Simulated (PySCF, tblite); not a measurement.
# CH5BO2Zn, a small molecule taken as a stand-in for a surface group (boric unit): infrared bands, NMR shifts, spin-spin couplings, core binding energies and electronic excitations, part 2 of 2

tblite 0.8.0 and PySCF 2.14.0. Atoms count from 0, parts from 1.

### Step 7. Ultraviolet spectrum: PBE0/def2-SVPD

Job settings and geometry (Å):

```
{"job": {"kind": "uv", "xc": "PBE0", "basis": "def2-SVPD", "nstates": 6, "ntriplets": 2, "ip": true}, "charge": 0, "multiplicity": 1}
O     -1.088946     2.631505     0.898005
B     -0.623021     1.418125     0.479390
O      0.699559     1.196711     0.758639
Zn    -0.623782    -0.448486    -0.373904
C      0.442376    -2.144028    -0.861600
H     -2.003229     2.850449     0.735342
H      1.161199     1.910597     1.216200
H     -0.148533    -3.014189    -1.135635
H      1.117794    -1.956939    -1.695608
H      1.066582    -2.443745    -0.020828
```

Level: TDDFT PBE0/def2-SVPD, vertical, gas phase, core orbitals frozen in the response.

The program printed:

```text
coarse grid: 40520 points
cycle   1  E = -1994.8108000057  dE =  1.149e-01  |g| = 1.003e+00  |ddm| = 4.054e+00
cycle   2  E = -1994.5522806560  dE =  2.585e-01  |g| = 1.548e+00  |ddm| = 3.132e+00
cycle   3  E = -1994.9961002554  dE = -4.438e-01  |g| = 7.706e-02  |ddm| = 1.973e+00
cycle   4  E = -1994.9970315994  dE = -9.313e-04  |g| = 4.414e-02  |ddm| = 1.443e-01
cycle   5  E = -1994.9974350877  dE = -4.035e-04  |g| = 1.287e-02  |ddm| = 5.713e-02
cycle   6  E = -1994.9974642609  dE = -2.917e-05  |g| = 3.342e-03  |ddm| = 1.881e-02
cycle   7  E = -1994.9974664482  dE = -2.187e-06  |g| = 8.040e-04  |ddm| = 4.656e-03
final grid: 84736 points
cycle   8  E = -1994.9974568390  dE =  1.317e-07  |g| = 1.147e-03  |ddm| = 3.350e-03
cycle   9  E = -1994.9974564405  dE =  3.984e-07  |g| = 1.760e-03  |ddm| = 3.211e-03
cycle  10  E = -1994.9974571507  dE = -7.102e-07  |g| = 1.169e-04  |ddm| = 1.857e-03
cycle  11  E = -1994.9974571536  dE = -2.868e-09  |g| = 1.327e-05  |ddm| = 1.300e-04
cycle  12  E = -1994.9974571537  dE = -5.184e-11  |g| = 2.761e-06  |ddm| = 2.085e-05
converged SCF energy = -1994.9974571537

Static polarisability (au): isotropic 66.465, principal 49.990 61.829 87.576

Singlet excitations
state   eV       nm        f      main configurations
  1   4.6035    269.3   0.01370   H->L 0.99
  2   5.1698    239.8   0.10665   H->L+1 0.96
  3   5.7986    213.8   0.06291   H->L+2 0.97
  4   6.2902    197.1   0.19668   H->L+3 0.93
  5   6.5975    187.9   0.14994   H-1->L 0.98
  6   7.0049    177.0   0.00316   H->L+5 0.96

Triplet excitations (Tamm-Dancoff, eV): 3.7823 4.3803
Vertical ionisation energy (delta-SCF) = 8.4727 eV
```

It took 48 s on 1 thread of Arm Neoverse N1, shared host; peak memory 0.79 GiB.

Frontier orbitals and where they lie:

| orbital | eV | atoms |
| --- | --- | --- |
| HOMO−3 | -10.15 | C4 50 %, H7 26 %, H9 11 % |
| HOMO−2 | -9.57 | O0 44 %, O2 43 %, B1 7 % |
| HOMO−1 | -8.20 | Zn3 28 %, C4 27 %, B1 18 % |
| HOMO | -6.50 | B1 26 %, C4 26 %, Zn3 22 % |
| LUMO | -0.65 | Zn3 47 %, B1 29 %, O2 11 % |
| LUMO+1 | -0.29 | Zn3 65 %, B1 9 %, C4 9 % |
| LUMO+2 | 0.20 | B1 42 %, O0 24 %, H5 15 % |

With each of the 6 states as a Gaussian band of 0.4 eV half-width at 1/e, the curve within the window shown has maxima at 239 nm (ε 4,600), 194 nm (ε 12,000) L/(mol cm). Beyond the last state computed it falls off for lack of states. The curve at chosen wavelengths:

```json
{"nm": "170", "ε (L/mol/cm)": "352"}
{"nm": "176", "ε (L/mol/cm)": "1967"}
{"nm": "181", "ε (L/mol/cm)": "5102"}
{"nm": "187", "ε (L/mol/cm)": "9799"}
{"nm": "192", "ε (L/mol/cm)": "12188"}
{"nm": "198", "ε (L/mol/cm)": "11696"}
{"nm": "203", "ε (L/mol/cm)": "9384"}
{"nm": "209", "ε (L/mol/cm)": "6462"}
{"nm": "214", "ε (L/mol/cm)": "4805"}
{"nm": "220", "ε (L/mol/cm)": "3856"}
{"nm": "226", "ε (L/mol/cm)": "3826"}
{"nm": "231", "ε (L/mol/cm)": "4211"}
{"nm": "237", "ε (L/mol/cm)": "4605"}
{"nm": "242", "ε (L/mol/cm)": "4529"}
{"nm": "248", "ε (L/mol/cm)": "3896"}
{"nm": "253", "ε (L/mol/cm)": "3125"}
{"nm": "259", "ε (L/mol/cm)": "2219"}
{"nm": "265", "ε (L/mol/cm)": "1519"}
{"nm": "270", "ε (L/mol/cm)": "1109"}
{"nm": "276", "ε (L/mol/cm)": "771"}
{"nm": "281", "ε (L/mol/cm)": "570"}
{"nm": "287", "ε (L/mol/cm)": "390"}
{"nm": "292", "ε (L/mol/cm)": "276"}
{"nm": "298", "ε (L/mol/cm)": "174"}
{"nm": "303", "ε (L/mol/cm)": "114"}
{"nm": "309", "ε (L/mol/cm)": "65"}
```

Further results of this job:

| property | computed |
| --- | --- |
| dipole moment (D) | 2.15 |
| polarisability (Å³) | 9.85 |
| HOMO–LUMO gap (eV) | 5.85 |
| −ε(HOMO) (eV) | 6.50 |

### Step 8. Shielding tensors: BHandHLYP/pcSseg-1 in cyclohexane

The job, as its differences from that of step 7:

```diff
@@ -1,2 +1,2 @@
-{"job": {"kind": "uv", "xc": "PBE0", "basis": "def2-SVPD", "nstates": 6, "ntriplets": 2, "ip": true}, "charge": 0, "multiplicity": 1}
+{"job": {"kind": "nmr", "xc": "BHandHLYP", "basis": "pcSseg-1", "pop": false, "solvent": "cyclohexane", "scf": {"conv": 1e-11, "level_shift": 0.2}}, "charge": 0, "multiplicity": 1}
 O     -1.088946     2.631505     0.898005
```

Level: GIAO BHandHLYP/pcSseg-1 NMR shielding, non-relativistic, IEF-PCM cyclohexane.

The program printed:

```text
final grid: 84736 points
cycle   1  E = -1995.3440369085  dE =  1.241e-01  |g| = 9.898e-01  |ddm| = 2.653e+00
cycle   2  E = -1995.4094155280  dE = -6.538e-02  |g| = 9.704e-01  |ddm| = 8.157e-01
cycle   3  E = -1995.5015533658  dE = -9.214e-02  |g| = 1.816e-01  |ddm| = 3.087e-01
cycle   4  E = -1995.5069560286  dE = -5.403e-03  |g| = 4.821e-02  |ddm| = 1.097e-01
cycle   5  E = -1995.5074821389  dE = -5.261e-04  |g| = 1.190e-02  |ddm| = 5.597e-02
cycle   6  E = -1995.5075640395  dE = -8.190e-05  |g| = 4.638e-03  |ddm| = 2.596e-02
cycle   7  E = -1995.5075791157  dE = -1.508e-05  |g| = 1.661e-03  |ddm| = 1.232e-02
cycle   8  E = -1995.5075818645  dE = -2.749e-06  |g| = 6.622e-04  |ddm| = 5.954e-03
cycle   9  E = -1995.5075823073  dE = -4.428e-07  |g| = 2.995e-04  |ddm| = 2.455e-03
cycle  10  E = -1995.5075823845  dE = -7.714e-08  |g| = 1.087e-04  |ddm| = 1.026e-03
cycle  11  E = -1995.5075823962  dE = -1.175e-08  |g| = 4.477e-05  |ddm| = 4.071e-04
cycle  12  E = -1995.5075823982  dE = -1.989e-09  |g| = 1.474e-05  |ddm| = 1.686e-04
cycle  13  E = -1995.5075823985  dE = -2.792e-10  |g| = 5.315e-06  |ddm| = 6.250e-05
cycle  14  E = -1995.5075823985  dE = -4.002e-11  |g| = 2.056e-06  |ddm| = 2.327e-05
cycle  15  E = -1995.5075823985  dE = -7.276e-12  |g| = 8.310e-07  |ddm| = 8.627e-06
level shift removed, Fock matrix diagonalised once more
converged SCF energy = -1995.5075823985

GIAO shielding tensors (ppm)
atom      isotropic    diamagn.    paramagn.     s11        s22        s33       span
  0 O      191.164     388.550    -197.386     43.534    254.639    275.319    231.785
  1 B       67.270     198.050    -130.781     31.964     74.061     95.784     63.820
  2 O      177.309     393.191    -215.881     43.467    233.531    254.930    211.463
  3 Zn    1685.424    2522.043    -836.619   1261.971   1348.964   2445.338   1183.366
  4 C      198.623     247.298     -48.675    193.751    199.907    202.211      8.461
  5 H       26.918      30.990      -4.072     21.324     22.311     37.119     15.796
  6 H       26.674      31.012      -4.337     21.092     21.356     37.575     16.484
  7 H       32.586      29.539       3.047     27.599     28.932     41.226     13.627
  8 H       32.456      30.536       1.921     27.588     29.376     40.406     12.818
  9 H       32.336      30.869       1.467     27.167     29.766     40.074     12.907
```

Run time: 21 s. Hardware: 1 thread of Arm Neoverse N1, shared host; peak memory 0.83 GiB.

In short: σ C4 198.6, O2 177.3, O0 191.2, B1 67.3, H6 26.67, H5 26.92 ppm.

### Step 9. Nuclear shieldings: PBE0/pcSseg-0

The job, as its differences from that of step 8:

```diff
@@ -1,2 +1,2 @@
-{"job": {"kind": "nmr", "xc": "BHandHLYP", "basis": "pcSseg-1", "pop": false, "solvent": "cyclohexane", "scf": {"conv": 1e-11, "level_shift": 0.2}}, "charge": 0, "multiplicity": 1}
+{"job": {"kind": "nmr", "xc": "PBE0", "basis": "pcSseg-0", "pop": false}, "charge": 0, "multiplicity": 1}
 O     -1.088946     2.631505     0.898005
```

Level: GIAO PBE0/pcSseg-0 NMR shielding, non-relativistic, gas phase.

The program printed:

```text
coarse grid: 40520 points
cycle   1  E = -1992.5670837813  dE = -2.552e-01  |g| = 1.185e+00  |ddm| = 3.112e+00
cycle   2  E = -1992.3600168117  dE =  2.071e-01  |g| = 1.803e+00  |ddm| = 1.710e+00
cycle   3  E = -1992.7457748981  dE = -3.858e-01  |g| = 8.639e-02  |ddm| = 1.032e+00
cycle   4  E = -1992.7466122803  dE = -8.374e-04  |g| = 4.296e-02  |ddm| = 9.671e-02
cycle   5  E = -1992.7468579146  dE = -2.456e-04  |g| = 1.061e-02  |ddm| = 3.148e-02
cycle   6  E = -1992.7468858633  dE = -2.795e-05  |g| = 1.410e-03  |ddm| = 1.257e-02
cycle   7  E = -1992.7468862058  dE = -3.425e-07  |g| = 8.818e-04  |ddm| = 1.942e-03
final grid: 84736 points
cycle   8  E = -1992.7468707438  dE =  2.149e-07  |g| = 1.410e-03  |ddm| = 1.800e-03
cycle   9  E = -1992.7468701240  dE =  6.197e-07  |g| = 2.321e-03  |ddm| = 2.756e-03
cycle  10  E = -1992.7468711173  dE = -9.933e-07  |g| = 7.280e-05  |ddm| = 1.682e-03
cycle  11  E = -1992.7468711187  dE = -1.408e-09  |g| = 8.581e-06  |ddm| = 8.376e-05
cycle  12  E = -1992.7468711187  dE = -2.365e-11  |g| = 2.727e-06  |ddm| = 1.054e-05
converged SCF energy = -1992.7468711187

GIAO shielding tensors (ppm)
atom      isotropic    diamagn.    paramagn.     s11        s22        s33       span
  0 O      177.274     399.060    -221.785      2.055    264.221    265.547    263.493
  1 B       72.725     200.209    -127.484     37.906     77.329    102.939     65.033
  2 O      167.448     395.599    -228.151     35.947    205.314    261.082    225.135
  3 Zn    1764.434    2514.408    -749.973   1393.938   1432.106   2467.260   1073.322
  4 C      202.645     251.830     -49.185    198.882    201.756    207.298      8.416
  5 H       28.479      30.969      -2.490     24.006     24.507     36.923     12.917
  6 H       28.070      30.218      -2.148     22.290     24.262     37.659     15.369
  7 H       33.492      30.191       3.301     28.497     29.976     42.004     13.508
  8 H       33.365      30.894       2.471     28.818     30.503     40.775     11.958
  9 H       33.322      31.086       2.235     28.367     31.002     40.595     12.228
```

It took 7.4 s on 1 thread of Arm Neoverse N1, shared host; peak memory 0.42 GiB.

In short: δ C4 -6.8, O2 173.2, O0 163.3, B1 31.4, H6 5.22, H5 4.81 ppm.

### Step 10. Comparing the runs: NMR shifts

Isotropic shieldings (ppm) of some atoms, chosen among heavy atoms and hydrogens apart, with basis size and wall time:

| run | C4 | H6 | H5 | O2 | O0 | B1 | Zn3 | functions | time |
| --- | --- | --- | --- | --- | --- | --- | --- | --- | --- |
| PBE0/pcSseg-1 | 194.4 | 26.52 | 27.07 | 167.3 | 183.8 | 67.4 | 1617 | 138 | 21 s |
| BHandHLYP/pcSseg-1 in cyclohexane | 198.6 | 26.67 | 26.92 | 177.3 | 191.2 | 67.3 | 1685 | 138 | 21 s |
| PBE0/pcSseg-0 | 202.6 | 28.07 | 28.48 | 167.4 | 177.3 | 72.7 | 1764 | 73 | 7.4 s |

### Step 11. Outcome

What follows sums up all 2 parts.

| quantity | value |
| --- | --- |
| strongest single infrared mode (GFN2-xTB) | 1210 cm⁻¹ |
| 13C shifts against TMS (PBE0/pcSseg-1) | -7.4 ppm |
| 1H shifts against TMS (PBE0/pcSseg-1) | 5.19, 4.65, -0.17, -0.30, -0.41 ppm |
| 17O shifts against H2O (PBE0/pcSseg-1) | 168.7, 152.2 ppm |
| 11B shifts against BF3·OEt2 (PBE0/pcSseg-1) | 32.6 ppm |
| shieldings of Zn (PBE0/pcSseg-1) | Zn3 1616.7 ppm |
| largest coupling of the table (B3LYP/pcSseg-1+pcJ-1) | 1J(C,H) C4–H7, 131.6 Hz |
| O1s binding energies, SCAN/pcX-2 | O0 539.01, O2 538.85 eV |
| B1s binding energies, SCAN/pcX-2 | B1 196.70 eV |
| lowest singlet (PBE0/def2-SVPD) | 4.60 eV (269 nm), f = 0.014 |
| brightest single state of those computed | state 4, 6.29 eV, f = 0.197 |
| lowest triplet | 3.78 eV |
| vertical ionisation energy (ΔSCF) | 8.47 eV |
| range of the shielding of Zn3 | 1617 to 1764 ppm |

**Reading.** At GFN2-xTB the lowest mode is imaginary (11i cm⁻¹), so the geometry is not a minimum there. At PBE0/pcSseg-1: Shielding is most anisotropic at Zn3 (span 1275 ppm, paramagnetic term -906 ppm). Of the pairs tabulated at B3LYP/pcSseg-1+pcJ-1, C4–H7 couples most strongly (131.6 Hz; Fermi contact 128.8 Hz). Couplings across rotatable bonds belong to this one conformer; where others are populated, the observed values are averages. O0 (oxygen bonded to B, H) binds its O1s electron 0.16 eV more tightly than O2 (oxygen bonded to B, H). The lowest singlet, at 4.60 eV, is HOMO→LUMO 0.99 and is weak; of the 6 states computed, the strongest absorption comes from state 4 at 6.29 eV. The lowest triplet lies 0.82 eV below the lowest singlet (triplets in Tamm-Dancoff, singlets in full TDDFT). The orbital energy would give 6.50 eV for ionisation, ΔSCF gives 8.47 eV. In ppm, Zn3 moves most: its shielding spreads over 148 ppm, from 1617 (PBE0/pcSseg-1) to 1764 (PBE0/pcSseg-0). Tight-binding geometries are rough for metal atoms; that holds for every run here that uses one unrelaxed.
